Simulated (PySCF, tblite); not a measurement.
# C5H11BFN: geometry, infrared bands and NMR shifts

Wanted: the infrared bands and NMR shifts of C5H11BFN (`C=C[C@@H]([BH2-][NH3+])C(=C)F`), by calculation.

Computed with tblite 0.8.0 and PySCF 2.14.0, with density-fitted response routines of our own, on a single molecule in the gas phase. Atoms count from 0, in the outputs and in this text.

## 1. The molecule as given

19 atoms, charge 0, multiplicity 1; geometry from: force field or distance geometry start.

Bonds of the start (Å): C0–C1 1.33, C1–C2 1.48, C2–B3 1.56, B3–N4 1.51, C2–C5 1.49, C5–C6 1.34, C5–F7 1.34, C0–H8 1.11, C0–H9 1.08, C1–H10 1.10, C2–H11 1.13, B3–H12 1.20, B3–H13 1.18, N4–H14 1.05, N4–H15 1.06, N4–H16 1.02, C6–H17 1.09, C6–H18 1.08.

## 2. Geometry optimisation with GFN2-xTB

Job settings and geometry (Å):

```
{"job": {"kind": "relax", "xc": "GFN2-xTB", "basis": "xTB"}, "charge": 0, "multiplicity": 1}
C     -0.437400     2.330300    -0.261200
C     -1.019400     1.145800    -0.431600
C     -0.278600    -0.134300    -0.523600
B      1.221200    -0.099300    -0.096400
N      1.517200     0.353700     1.316800
C     -1.005500    -1.305100     0.043900
C     -1.314400    -2.354100    -0.731000
F     -1.348900    -1.360000     1.342500
H     -1.135900     3.188000    -0.198700
H      0.628500     2.472700    -0.185800
H     -2.120000     1.091500    -0.484500
H     -0.256200    -0.369900    -1.631700
H      1.618200    -1.233100    -0.183800
H      1.840900     0.546100    -0.870800
H      1.577000    -0.512800     1.911700
H      2.502100     0.740200     1.371100
H      0.852800     1.023400     1.714200
H     -1.831100    -3.223200    -0.337200
H     -1.020400    -2.290600    -1.771400
```

Command:

```console
$ OMP_NUM_THREADS=1 python probes_run.py task.json out
```

This one command runs all jobs of the session in turn.

Output:

```text
step      E/eV     max force
  0    -683.40759    3.439
  1    -683.72331    1.492
  2    -683.79784    1.048
  3    -683.85420    0.615
  4    -683.91973    0.531
  5    -683.94361    0.335
  6    -683.96680    0.337
  7    -683.98620    0.397
  8    -684.00321    0.377
  9    -684.01692    0.338
 10    -684.03015    0.288
 11    -684.04292    0.318
 12    -684.05492    0.277
 13    -684.06576    0.242
 14    -684.07728    0.298
 15    -684.09060    0.326
 16    -684.10478    0.413
 17    -684.11796    0.347
 18    -684.12935    0.306
 19    -684.13998    0.274
 20    -684.15002    0.217
 21    -684.15884    0.271
 22    -684.16757    0.310
 23    -684.17699    0.343
 24    -684.18467    0.194
 25    -684.18920    0.143
 26    -684.19225    0.166
 27    -684.19527    0.223
 28    -684.19835    0.182
 29    -684.20106    0.130
 30    -684.20307    0.082
 31    -684.20462    0.126
 32    -684.20599    0.130
 33    -684.20736    0.104
 34    -684.20864    0.091
 35    -684.20972    0.100
 36    -684.21075    0.106
 37    -684.21200    0.095
 38    -684.21352    0.084
 39    -684.21481    0.088
 40    -684.21605    0.112
 41    -684.21734    0.107
 42    -684.21882    0.095
 43    -684.22007    0.088
 44    -684.22081    0.049
 45    -684.22125    0.045
 46    -684.22172    0.048
 47    -684.22234    0.066
 48    -684.22305    0.069
 49    -684.22367    0.056
 50    -684.22420    0.045
 51    -684.22469    0.064
 52    -684.22522    0.061
 53    -684.22562    0.046
 54    -684.22597    0.046
 55    -684.22637    0.058
 56    -684.22688    0.071
 57    -684.22738    0.058
 58    -684.22778    0.045
 59    -684.22813    0.049
 60    -684.22857    0.071
 61    -684.22908    0.072
 62    -684.22959    0.049
 63    -684.22997    0.053
 64    -684.23033    0.061
 65    -684.23077    0.074
 66    -684.23121    0.056
 67    -684.23152    0.033
 68    -684.23175    0.043
 69    -684.23198    0.052
 70    -684.23231    0.052
 71    -684.23271    0.049
 72    -684.23299    0.043
 73    -684.23322    0.036
 74    -684.23342    0.034
 75    -684.23358    0.027
 76    -684.23373    0.028
 77    -684.23387    0.032
 78    -684.23402    0.032
 79    -684.23415    0.029
 80    -684.23426    0.030
 81    -684.23437    0.028
 82    -684.23453    0.032
 83    -684.23480    0.036
 84    -684.23513    0.044
 85    -684.23540    0.036
 86    -684.23560    0.032
 87    -684.23579    0.033
 88    -684.23607    0.039
 89    -684.23646    0.049
 90    -684.23691    0.046
 91    -684.23733    0.053
 92    -684.23772    0.056
 93    -684.23811    0.052
 94    -684.23867    0.056
 95    -684.23936    0.051
 96    -684.23975    0.044
 97    -684.24006    0.044
 98    -684.24023    0.041
 99    -684.24041    0.039
100    -684.24060    0.033
101    -684.24079    0.033
102    -684.24099    0.030
103    -684.24120    0.028
104    -684.24142    0.030
105    -684.24161    0.031
106    -684.24176    0.025
107    -684.24193    0.029
108    -684.24214    0.047
109    -684.24239    0.045
110    -684.24263    0.053
111    -684.24304    0.052
112    -684.24366    0.054
113    -684.24425    0.065
114    -684.24479    0.062
115    -684.24517    0.053
116    -684.24542    0.061
117    -684.24573    0.060
118    -684.24612    0.072
119    -684.24698    0.101
120    -684.24762    0.087
121    -684.24854    0.076
122    -684.24953    0.086
123    -684.24977    0.186
124    -684.25123    0.112
125    -684.25204    0.085
126    -684.25191    0.419
127    -684.25581    0.124
128    -684.25771    0.094
129    -684.26150    0.353
130    -684.26525    0.104
131    -684.26715    0.087
132    -684.26921    0.311
133    -684.27181    0.112
134    -684.27392    0.093
135    -684.27790    0.158
136    -684.27915    0.151
137    -684.28044    0.110
138    -684.28201    0.119
139    -684.28304    0.058
140    -684.28366    0.056
141    -684.28419    0.045
142    -684.28454    0.025
143    -684.28472    0.035
144    -684.28482    0.025
145    -684.28490    0.027
146    -684.28498    0.029
147    -684.28506    0.025
148    -684.28513    0.021
149    -684.28521    0.019
150    -684.28533    0.024
151    -684.28547    0.023
152    -684.28562    0.025
153    -684.28576    0.028
154    -684.28590    0.027
155    -684.28607    0.027
156    -684.28628    0.032
157    -684.28650    0.034
158    -684.28670    0.030
159    -684.28684    0.027
160    -684.28696    0.028
161    -684.28709    0.025
162    -684.28730    0.038
163    -684.28742    0.034
164    -684.28752    0.027
165    -684.28759    0.015
166    -684.28764    0.013
167    -684.28768    0.015
168    -684.28770    0.012
169    -684.28772    0.012
170    -684.28774    0.011
171    -684.28777    0.009
```

Relaxation path: (not every step is listed)

```tsv
step	energy from step 0 (eV)	largest force (eV/Å)
0	0.0000	3.4386
1	-0.3157	1.4922
2	-0.3902	1.0475
3	-0.4466	0.6153
4	-0.5121	0.5306
5	-0.5360	0.3351
6	-0.5592	0.3372
7	-0.5786	0.3971
8	-0.5956	0.3766
23	-0.7694	0.3425
38	-0.8059	0.0837
53	-0.8180	0.0462
68	-0.8242	0.0434
83	-0.8272	0.0365
98	-0.8326	0.0406
113	-0.8367	0.0648
128	-0.8501	0.0944
143	-0.8771	0.0350
158	-0.8791	0.0302
166	-0.8800	0.0127
167	-0.8801	0.0149
168	-0.8801	0.0120
169	-0.8801	0.0121
170	-0.8801	0.0107
171	-0.8802	0.0087
```

Close pairs (by a distance rule), those that changed most:

```tsv
bond	before (Å)	after (Å)	change (Å)
B3–N4	1.513	1.633	+0.120
C2–B3	1.560	1.667	+0.107
N4–H15	1.059	1.014	-0.046
C2–H11	1.133	1.091	-0.042
N4–H14	1.053	1.018	-0.035
C5–F7	1.344	1.380	+0.035
C0–H8	1.108	1.078	-0.030
C5–C6	1.340	1.320	-0.021
```

The final coordinates are the input of the step that follows.

## 3. Infrared spectrum with GFN2-xTB

Job settings and geometry (Å):

```
{"job": {"kind": "ir", "xc": "GFN2-xTB", "basis": "xTB"}, "charge": 0, "multiplicity": 1}
C     -0.848162     2.319556    -0.791722
C     -0.764558     1.199102    -0.096503
C     -0.109031    -0.055562    -0.574248
B      1.472270    -0.133136    -0.053859
N      1.418183     0.103012     1.561174
C     -0.863268    -1.252443    -0.127101
C     -1.367123    -2.237944    -0.845520
F     -1.003882    -1.329841     1.243102
H     -1.304952     3.210091    -0.392373
H     -0.454757     2.391000    -1.791585
H     -1.183282     1.162977     0.904431
H     -0.092254    -0.063513    -1.664740
H      1.942470    -1.210443    -0.232077
H      2.115665     0.755809    -0.507835
H      0.771833    -0.573377     1.961255
H      2.340059    -0.012401     1.966723
H      1.070899     1.041209     1.735132
H     -1.860822    -3.076183    -0.386486
H     -1.289093    -2.228661    -1.915230
```

Output:

```text
mode    cm-1     km/mol
  1      58.0      9.71
  2      65.9      5.79
  3     120.2     17.61
  4     179.2      0.62
  5     197.8     12.73
  6     212.3      9.66
  7     243.6     10.36
  8     301.2     16.19
  9     365.9      0.49
 10     420.1      7.55
 11     564.9     17.78
 12     580.9      7.53
 13     639.5      1.98
 14     661.5     19.57
 15     676.5     34.37
 16     710.5     10.97
 17     775.7     16.72
 18     795.1      8.45
 19     844.7     60.67
 20     860.1     33.48
 21     875.1     24.93
 22     879.6     43.49
 23     928.4      6.74
 24     978.8     15.20
 25    1010.2     52.17
 26    1033.1      7.43
 27    1071.7    239.58
 28    1137.0     43.94
 29    1170.0     39.13
 30    1208.8    125.12
 31    1233.3     85.91
 32    1249.0    199.69
 33    1253.8     20.42
 34    1319.4      1.82
 35    1386.5      7.03
 36    1420.4     10.60
 37    1481.8     31.62
 38    1496.8     70.25
 39    1706.3     59.32
 40    1722.4    127.58
 41    2483.0    220.56
 42    2494.2    202.91
 43    2991.5     21.21
 44    3014.8     71.21
 45    3095.6     38.72
 46    3122.4     60.61
 47    3124.2     12.20
 48    3171.9     24.80
 49    3384.4     46.92
 50    3412.3     18.75
 51    3440.5     16.30
```

The strongest bands and the atoms that carry them (share of the mass-weighted mode):

```tsv
cm⁻¹	km/mol	atoms
1072	239.6	H13 30 %, H12 20 %, B3 17 %, C2 11 %
1209	125.1	C5 50 %, C2 13 %, H11 11 %
1233	85.9	H12 33 %, H13 31 %
1249	199.7	H14 22 %, H16 19 %, H15 17 %, H13 12 %
1722	127.6	C5 53 %, C6 37 %
2483	220.6	H12 90 %
2494	202.9	H13 91 %
3015	71.2	H10 89 %
```

## 4. Nuclear shieldings: PBE0/pcSseg-1

The job, as its differences from that of step 3:

```diff
@@ -1,2 +1,2 @@
-{"job": {"kind": "ir", "xc": "GFN2-xTB", "basis": "xTB"}, "charge": 0, "multiplicity": 1}
+{"job": {"kind": "nmr", "xc": "PBE0", "basis": "pcSseg-1"}, "charge": 0, "multiplicity": 1}
 C     -0.848162     2.319556    -0.791722
```

With the program's defaults for keys left out, this is: GIAO PBE0/pcSseg-1 NMR shielding, non-relativistic, gas phase.

Output:

```text
coarse grid: 15488 points
cycle   1  E = -375.9473114624  dE =  8.919e-01  |g| = 6.167e-01  |ddm| = 3.763e+00
cycle   2  E = -375.9382359472  dE =  9.076e-03  |g| = 7.006e-01  |ddm| = 1.126e+00
cycle   3  E = -376.0367866627  dE = -9.855e-02  |g| = 1.180e-01  |ddm| = 5.624e-01
cycle   4  E = -376.0397614459  dE = -2.975e-03  |g| = 4.412e-02  |ddm| = 1.419e-01
cycle   5  E = -376.0402155934  dE = -4.541e-04  |g| = 1.575e-02  |ddm| = 5.403e-02
cycle   6  E = -376.0402694241  dE = -5.383e-05  |g| = 4.004e-03  |ddm| = 1.586e-02
cycle   7  E = -376.0402728330  dE = -3.409e-06  |g| = 1.041e-03  |ddm| = 3.670e-03
final grid: 148936 points
cycle   8  E = -376.0901520138  dE = -6.905e-05  |g| = 9.643e-03  |ddm| = 4.278e-02
cycle   9  E = -376.0901431518  dE =  8.862e-06  |g| = 1.196e-02  |ddm| = 1.944e-02
cycle  10  E = -376.0901748397  dE = -3.169e-05  |g| = 1.769e-03  |ddm| = 1.070e-02
cycle  11  E = -376.0901754333  dE = -5.936e-07  |g| = 3.899e-04  |ddm| = 1.481e-03
cycle  12  E = -376.0901754621  dE = -2.883e-08  |g| = 1.963e-04  |ddm| = 4.501e-04
cycle  13  E = -376.0901754708  dE = -8.697e-09  |g| = 3.715e-05  |ddm| = 1.951e-04
cycle  14  E = -376.0901754710  dE = -2.641e-10  |g| = 1.227e-05  |ddm| = 4.441e-05
converged SCF energy = -376.0901754710

GIAO shielding tensors (ppm)
atom      isotropic    diamagn.    paramagn.     s11        s22        s33       span
  0 C       68.970     253.015    -184.045    -41.353     88.222    160.041    201.393
  1 C       40.150     259.275    -219.125    -88.756     48.514    160.690    249.446
  2 C      138.864     247.654    -108.790    130.307    135.475    150.811     20.504
  3 B      114.133     189.740     -75.607    108.997    112.150    121.251     12.254
  4 N      228.093     317.249     -89.156    213.887    227.156    243.236     29.349
  5 C       -0.853     254.478    -255.330   -115.666     54.008     59.100    174.766
  6 C       97.811     255.829    -158.018      5.499    131.879    156.054    150.555
  7 F      283.123     479.544    -196.421    189.937    300.865    358.568    168.631
  8 H       26.444      29.561      -3.117     23.273     25.434     30.625      7.352
  9 H       26.382      31.959      -5.578     22.959     25.418     30.767      7.808
 10 H       25.366      33.558      -8.192     21.410     24.982     29.706      8.296
 11 H       28.964      34.769      -5.805     25.465     29.383     32.043      6.578
 12 H       29.340      31.289      -1.949     26.420     29.542     32.059      5.639
 13 H       29.533      31.843      -2.310     26.157     29.807     32.635      6.478
 14 H       27.491      31.482      -3.991     19.319     25.582     37.571     18.252
 15 H       29.085      27.678       1.407     22.572     24.374     40.309     17.737
 16 H       28.410      31.115      -2.706     21.746     26.591     36.893     15.147
 17 H       27.218      29.467      -2.249     24.090     25.232     32.332      8.242
 18 H       27.379      31.892      -4.513     25.131     25.643     31.364      6.233
```

It took 60 s on 1 thread of Arm Neoverse N1, shared host; peak memory 0.86 GiB.

Shifts follow as δ = σ(reference) − σ, with reference shieldings (ppm) from runs at the same level and on the same kind of geometry: 1H TMS 31.72, 13C TMS 186.9, 19F CFCl3 170.9, 15N NH3 267.7, 11B BF3·OEt2 100.1. The references are single molecules in the gas phase, so shifts against H2O, NH3, PH3, H3PO4 or CFCl3 are not on the usual liquid scales and can be off by tens of ppm. Atoms listed in one row are averaged.

```tsv
atoms	environment	σ (ppm)	δ (ppm)	δ scaled to CDCl3
C5	fully substituted alkene carbon	-0.9	187.8	181.4
C1	alkene CH	40.1	146.8	141.3
C0	terminal =CH2 carbon	69.0	118.0	113.2
C6	terminal =CH2 carbon	97.8	89.1	85.1
C2	allylic sp3 CH bonded to B	138.9	48.1	45.0
H10	hydrogen on an alkene CH	25.37	6.35	6.09
H9	hydrogen on a terminal =CH2 carbon	26.38	5.34	5.14
H8	hydrogen on a terminal =CH2 carbon	26.44	5.27	5.08
H17	hydrogen on a terminal =CH2 carbon	27.22	4.50	4.35
H18	hydrogen on a terminal =CH2 carbon	27.38	4.34	4.19
H14, H15, H16	hydrogen on a donor nitrogen of a Lewis adduct	28.33	3.39	–
H11	hydrogen on an allylic sp3 CH bonded to B	28.96	2.75	2.70
H12	hydrogen on a boron bonded to C, N	29.34	2.38	–
H13	hydrogen on a boron bonded to C, N	29.53	2.18	–
B3	boron bonded to C, N, 2 H	114.1	-14.1	–
N4	donor nitrogen of a Lewis adduct	228.1	39.6	–
F7	vinylic fluorine	283.1	-112.2	–
```

The scaled column applies a straight-line fit of computed shieldings to shifts measured in CDCl3, and one for carbons that bear F (root-mean-square error 0.16 ppm for H, 1.9 ppm for C).

The run also stored atomic charges by several schemes (e):

```tsv
atoms	Mulliken	IAO	Hirshfeld	ESP fit
C0	-0.14	-0.34	-0.12	-0.49
C1	-0.23	-0.13	-0.05	-0.06
C2	-0.40	-0.26	-0.10	-0.28
B3	0.09	-0.20	-0.03	0.27
N4	-0.34	-0.42	-0.09	-0.50
C5	0.22	0.31	0.09	0.37
C6	-0.19	-0.40	-0.15	-0.69
F7	-0.33	-0.31	-0.08	-0.22
```

Mayer bond orders: C0–C1 2.01, C1–C2 0.98, C2–B3 0.81, B3–N4 0.62, C2–C5 0.98, C5–C6 1.97, C5–F7 0.84.

## 5. Summary of results

```
                                                              quantity                                                     value
                             strongest single infrared mode (GFN2-xTB)                                     1072 cm⁻¹, 240 km/mol
                                          zero-point energy (GFN2-xTB)                                             96.6 kcal/mol
                                13C shifts against TMS (PBE0/pcSseg-1)                       187.8, 146.8, 118.0, 89.1, 48.1 ppm
1H shifts against TMS (PBE0/pcSseg-1, means over atoms taken as alike)  6.35, 5.34, 5.27, 4.50, 4.34, 3.39, 2.75, 2.38, 2.18 ppm
                           11B shifts against BF3·OEt2 (PBE0/pcSseg-1)                                                 -14.1 ppm
                                15N shifts against NH3 (PBE0/pcSseg-1)                                                  39.6 ppm
                              19F shifts against CFCl3 (PBE0/pcSseg-1)                                                -112.2 ppm
```

**Reading.** Relaxing lowered the energy by 0.880 eV in 171 steps; the close pair that moved most is B3–N4, from 1.513 to 1.633 Å. No mode is imaginary among the 51: a minimum at this level. The strongest single mode, at 1072 cm⁻¹, is carried by H13, H12, B3, C2. Unscaled tight-binding wavenumbers are off by several per cent, some by more. Its intensities can rank the bands wrongly. H10 (hydrogen on an alkene CH) lies farthest downfield among hydrogen, at 6.35 ppm; olefinic region. At PBE0/pcSseg-1: Shielding is most anisotropic at C1 (span 249 ppm, paramagnetic term -219 ppm).
